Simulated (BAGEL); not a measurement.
# triplet C2H3BClF at 3 levels

Aim: a comparison of 3 runs (UHF/STO-3G, UHF/3-21G, ROHF/6-31G*) of triplet C2H3BClF. 

Program for the calculation: BAGEL 1.2.2.

1 further run of the same task is left out (set aside as unsound or not needed).

## (1) The molecule

C2H3BClF: 8 atoms, total charge 0, spin state triplet. As SMILES of the parent species, `B/C(F)=C\Cl`. The shape is that of a GFN2-xTB optimisation. That shape belongs to the parent species and isn't relaxed for this state.

Bond lengths: B1–C2 1.540 Å, C2–F3 1.366 Å, C2–C4 1.346 Å, C4–Cl5 1.692 Å, B1–H6 1.165 Å, B1–H7 1.165 Å, C4–H8 1.083 Å. Angles: B1–C2–F3 117.5°, B1–C2–C4 129.7°, F3–C2–C4 112.8°, C2–C4–Cl5 124.0°, C2–B1–H6 118.9°, C2–B1–H7 119.2°, C2–C4–H8 121.3°, Cl5–C4–H8 114.7°, H6–B1–H7 121.8°.

## (2) The energy at UHF/STO-3G (density fitting with qzvpp-jkfit) (run 1)

Input file job.json:

```json
{ "bagel": [

{
  "title": "molecule",
  "basis": "sto-3g",
  "df_basis": "qzvpp-jkfit",
  "angstrom": true,
  "geometry": [
    { "atom": "B", "xyz": [    0.033020,    1.359770,   -0.083640 ] },
    { "atom": "C", "xyz": [    0.267800,   -0.084380,    0.395390 ] },
    { "atom": "F", "xyz": [    1.029460,   -0.261080,    1.514990 ] },
    { "atom": "C", "xyz": [   -0.169700,   -1.245090,   -0.126430 ] },
    { "atom": "Cl", "xyz": [   -1.135400,   -1.355620,   -1.511330 ] },
    { "atom": "H", "xyz": [    0.510690,    2.236830,    0.516170 ] },
    { "atom": "H", "xyz": [   -0.615970,    1.545930,   -1.032490 ] },
    { "atom": "H", "xyz": [    0.080090,   -2.196350,    0.327340 ] }
  ]
},
{
  "title": "uhf",
  "nopen": 2
},
{
  "title": "print",
  "file": "orbitals.molden",
  "orbitals": true
}

]}
```

Command:

```console
$ BAGEL_NUM_THREADS=1 BAGEL job.json > job.out
```

The program printed:

```text
* using 1 threads per process

  ===============================================================
  ===============================================================

  *** Geometry ***

  { "atom" : "B", "xyz" : [      0.062399,      2.569593,     -0.158057 ] },
  { "atom" : "C", "xyz" : [      0.506069,     -0.159455,      0.747179 ] },
  { "atom" : "F", "xyz" : [      1.945397,     -0.493370,      2.862916 ] },
  { "atom" : "C", "xyz" : [     -0.320687,     -2.352879,     -0.238918 ] },
  { "atom" : "Cl", "xyz" : [     -2.145595,     -2.561751,     -2.856000 ] },
  { "atom" : "H", "xyz" : [      0.965064,      4.226996,      0.975420 ] },
  { "atom" : "H", "xyz" : [     -1.164015,      2.921384,     -1.951123 ] },
  { "atom" : "H", "xyz" : [      0.151348,     -4.150500,      0.618583 ] },

  Number of auxiliary basis functions:      484

  Since a DF basis is specified, we compute 2- and 3-index integrals:
    o Being stored without compression. Storage requirement is 0.004 GB

  Number of basis functions:       32
  Number of electrons      :       46

    * METHOD: MOLECULE                             0.16

  *** Open-shell HF ***

  === Nuclear Repulsion ===
   189.0280994043

      * DIIS with orbital gradients will be used.

  === UHF iteration (sto-3g) ===
      0       -653.22367184          0.03655021           0.05
      1       -653.35198898          0.01700911           0.04
      2       -653.37665790          0.00651141           0.04
      3       -653.38233943          0.00220936           0.04
      4       -653.38556496          0.00119317           0.05
      5       -653.38684170          0.00044462           0.05
      6       -653.38702185          0.00014746           0.05
      7       -653.38704124          0.00006468           0.05
      8       -653.38704762          0.00001922           0.05
      9       -653.38704843          0.00000897           0.05
     10       -653.38704869          0.00000423           0.05
     11       -653.38704873          0.00000162           0.04
     12       -653.38704873          0.00000031           0.05
     13       -653.38704874          0.00000011           0.04
     14       -653.38704874          0.00000007           0.04
     15       -653.38704874          0.00000003           0.04
     16       -653.38704874          0.00000001           0.04
     17       -653.38704874          0.00000001           0.04
    * SCF iteration converged.

    * S^2 (UHF) is 2.0162

    * Permanent dipole moment:
           (   -0.233945,     0.414491,    -0.377868) a.u.

    * METHOD: UHF                                  0.90

    * METHOD: PRINT                                0.00

  ===============================================================
```

Run time: 1.2 s. Hardware: 1 thread of Arm Neoverse V2, shared host.

## (3) A single-point energy at UHF/3-21G (density fitting with qzvpp-jkfit) (run 2)

Input file input.json:

```json
{ "bagel" : [

{
  "title" : "molecule",
  "basis" : "3-21g",
  "df_basis" : "qzvpp-jkfit",
  "angstrom" : true,
  "geometry" : [
    { "atom" : "B", "xyz" : [       0.033020,       1.359770,      -0.083640 ] },
    { "atom" : "C", "xyz" : [       0.267800,      -0.084380,       0.395390 ] },
    { "atom" : "F", "xyz" : [       1.029460,      -0.261080,       1.514990 ] },
    { "atom" : "C", "xyz" : [      -0.169700,      -1.245090,      -0.126430 ] },
    { "atom" : "Cl", "xyz" : [      -1.135400,      -1.355620,      -1.511330 ] },
    { "atom" : "H", "xyz" : [       0.510690,       2.236830,       0.516170 ] },
    { "atom" : "H", "xyz" : [      -0.615970,       1.545930,      -1.032490 ] },
    { "atom" : "H", "xyz" : [       0.080090,      -2.196350,       0.327340 ] }
  ]
},

{
  "title" : "uhf",
  "nopen" : 2
},

{
  "title" : "print",
  "file" : "orbitals.molden",
  "orbitals" : true
}

]}
```

Command:

```console
$ BAGEL_NUM_THREADS=1 BAGEL input.json > input.out
```

The program printed:

```text
* using 1 threads per process

  ===============================================================
  ===============================================================

  *** Geometry ***

  { "atom" : "B", "xyz" : [      0.062399,      2.569593,     -0.158057 ] },
  { "atom" : "C", "xyz" : [      0.506069,     -0.159455,      0.747179 ] },
  { "atom" : "F", "xyz" : [      1.945397,     -0.493370,      2.862916 ] },
  { "atom" : "C", "xyz" : [     -0.320687,     -2.352879,     -0.238918 ] },
  { "atom" : "Cl", "xyz" : [     -2.145595,     -2.561751,     -2.856000 ] },
  { "atom" : "H", "xyz" : [      0.965064,      4.226996,      0.975420 ] },
  { "atom" : "H", "xyz" : [     -1.164015,      2.921384,     -1.951123 ] },
  { "atom" : "H", "xyz" : [      0.151348,     -4.150500,      0.618583 ] },

  Number of auxiliary basis functions:      484

  Since a DF basis is specified, we compute 2- and 3-index integrals:
    o Being stored without compression. Storage requirement is 0.012 GB

  Number of basis functions:       55
  Number of electrons      :       46

    * METHOD: MOLECULE                             0.16

  *** Open-shell HF ***

  === Nuclear Repulsion ===
   189.0280994043

      * DIIS with orbital gradients will be used.

  === UHF iteration (3-21g) ===
      0       -657.51912525          0.03528865           0.08
      1       -657.60352673          0.02165183           0.08
      2       -657.62465155          0.01340925           0.08
      3       -657.63595666          0.00194647           0.08
      4       -657.63866541          0.00113400           0.08
      5       -657.63963105          0.00063903           0.08
      6       -657.64015025          0.00026563           0.08
      7       -657.64019443          0.00014167           0.08
      8       -657.64021341          0.00005115           0.09
      9       -657.64021543          0.00002016           0.08
     10       -657.64021589          0.00000692           0.08
     11       -657.64021597          0.00000363           0.09
     12       -657.64021599          0.00000112           0.08
     13       -657.64021599          0.00000058           0.08
     14       -657.64021600          0.00000028           0.08
     15       -657.64021600          0.00000015           0.08
     16       -657.64021600          0.00000007           0.08
     17       -657.64021600          0.00000003           0.08
     18       -657.64021600          0.00000001           0.08
    * SCF iteration converged.

    * S^2 (UHF) is 2.0159

    * Permanent dipole moment:
           (    0.051187,     0.662810,     0.010524) a.u.

    * METHOD: UHF                                  1.72

    * METHOD: PRINT                                0.01

  ===============================================================
```

Wall time 2 s (1 thread of Arm Neoverse V2, shared host).

## (4) A single-point energy at ROHF/6-31G(d) (density fitting with qzvpp-jkfit, spherical functions) (run 3)

Input file hf.json:

```json
{ "bagel" : [

{
  "title" : "molecule",
  "basis" : "6-31gs.json",
  "df_basis" : "qzvpp-jkfit",
  "angstrom" : "true",
  "geometry" : [
    { "atom" : "B", "xyz" : [    0.033020,    1.359770,   -0.083640 ] },
    { "atom" : "C", "xyz" : [    0.267800,   -0.084380,    0.395390 ] },
    { "atom" : "F", "xyz" : [    1.029460,   -0.261080,    1.514990 ] },
    { "atom" : "C", "xyz" : [   -0.169700,   -1.245090,   -0.126430 ] },
    { "atom" : "Cl", "xyz" : [   -1.135400,   -1.355620,   -1.511330 ] },
    { "atom" : "H", "xyz" : [    0.510690,    2.236830,    0.516170 ] },
    { "atom" : "H", "xyz" : [   -0.615970,    1.545930,   -1.032490 ] },
    { "atom" : "H", "xyz" : [    0.080090,   -2.196350,    0.327340 ] }
  ]
},
{ "title" : "rohf", "nopen" : 2 },
{ "title" : "print", "file" : "orbitals.molden", "orbitals" : "true" }

]}
```

The basis set 6-31G* is read from a file made from the Basis Set Exchange's data (not shown).

Command:

```console
$ BAGEL_NUM_THREADS=1 BAGEL hf.json > hf.out
```

The program printed:

```text
* using 1 threads per process

  ===============================================================
  ===============================================================

  *** Geometry ***

  { "atom" : "B", "xyz" : [      0.062399,      2.569593,     -0.158057 ] },
  { "atom" : "C", "xyz" : [      0.506069,     -0.159455,      0.747179 ] },
  { "atom" : "F", "xyz" : [      1.945397,     -0.493370,      2.862916 ] },
  { "atom" : "C", "xyz" : [     -0.320687,     -2.352879,     -0.238918 ] },
  { "atom" : "Cl", "xyz" : [     -2.145595,     -2.561751,     -2.856000 ] },
  { "atom" : "H", "xyz" : [      0.965064,      4.226996,      0.975420 ] },
  { "atom" : "H", "xyz" : [     -1.164015,      2.921384,     -1.951123 ] },
  { "atom" : "H", "xyz" : [      0.151348,     -4.150500,      0.618583 ] },

  Number of auxiliary basis functions:      484

  Since a DF basis is specified, we compute 2- and 3-index integrals:
    o Being stored without compression. Storage requirement is 0.025 GB

  Number of basis functions:       80
  Number of electrons      :       46

    * METHOD: MOLECULE                             0.21

  *** Open-shell HF ***

  === Nuclear Repulsion ===
   189.0280994043

      * DIIS with orbital gradients will be used.

  === ROHF iteration (6-31gs.json) ===
      0       -660.78882078          0.02974567           0.13
      1       -660.88902411          0.01792075           0.13
      2       -660.91380190          0.01170301           0.13
      3       -660.93044224          0.00164852           0.13
      4       -660.93286400          0.00084681           0.13
      5       -660.93385921          0.00046708           0.13
      6       -660.93424402          0.00017476           0.13
      7       -660.93435760          0.00011358           0.13
      8       -660.93437017          0.00003967           0.13
      9       -660.93438056          0.00001486           0.13
     10       -660.93437635          0.00000503           0.13
     11       -660.93437674          0.00000231           0.13
     12       -660.93437639          0.00000081           0.13
     13       -660.93437646          0.00000036           0.13
     14       -660.93437646          0.00000009           0.13
     15       -660.93437648          0.00000004           0.13
     16       -660.93437649          0.00000002           0.13
     17       -660.93437649          0.00000001           0.13
    * SCF iteration converged.

    * S^2 (ROHF) is 2.0000

    * Permanent dipole moment:
           (    0.068908,     0.701199,     0.032493) a.u.

    * METHOD: ROHF                                 2.54

    * METHOD: PRINT                                0.01

  ===============================================================
```

It took 2.9 s on 1 thread of Arm Neoverse V2, shared host; peak memory 0.11 GiB.

## (5) All runs side by side

```
run                                                                level  energy (Eh)  dipole moment (D)   ⟨S²⟩  wall time
  1                        UHF/STO-3G (density fitting with qzvpp-jkfit)  -653.387049               1.54  2.016      1.2 s
  2                         UHF/3-21G (density fitting with qzvpp-jkfit)  -657.640216               1.69  2.016        2 s
  3  ROHF/6-31G* (density fitting with qzvpp-jkfit, spherical functions)  -660.934376               1.79  2.000      2.9 s
```

## (6) Outcome

| quantity | value |
| --- | --- |
| run 3: total energy | -660.93438 Eh |
| run 3: dipole moment | 1.79 D |
| run 3: ⟨S²⟩ | 2.000 |

In words: The dipole moment (its size) runs from 1.54 D (UHF/STO-3G) to 1.79 D (ROHF/6-31G*). The two ends differ in method and basis. In run 1 the basis is minimal, so the values are rough. All runs together took 6.2 s, the longest 2.9 s.
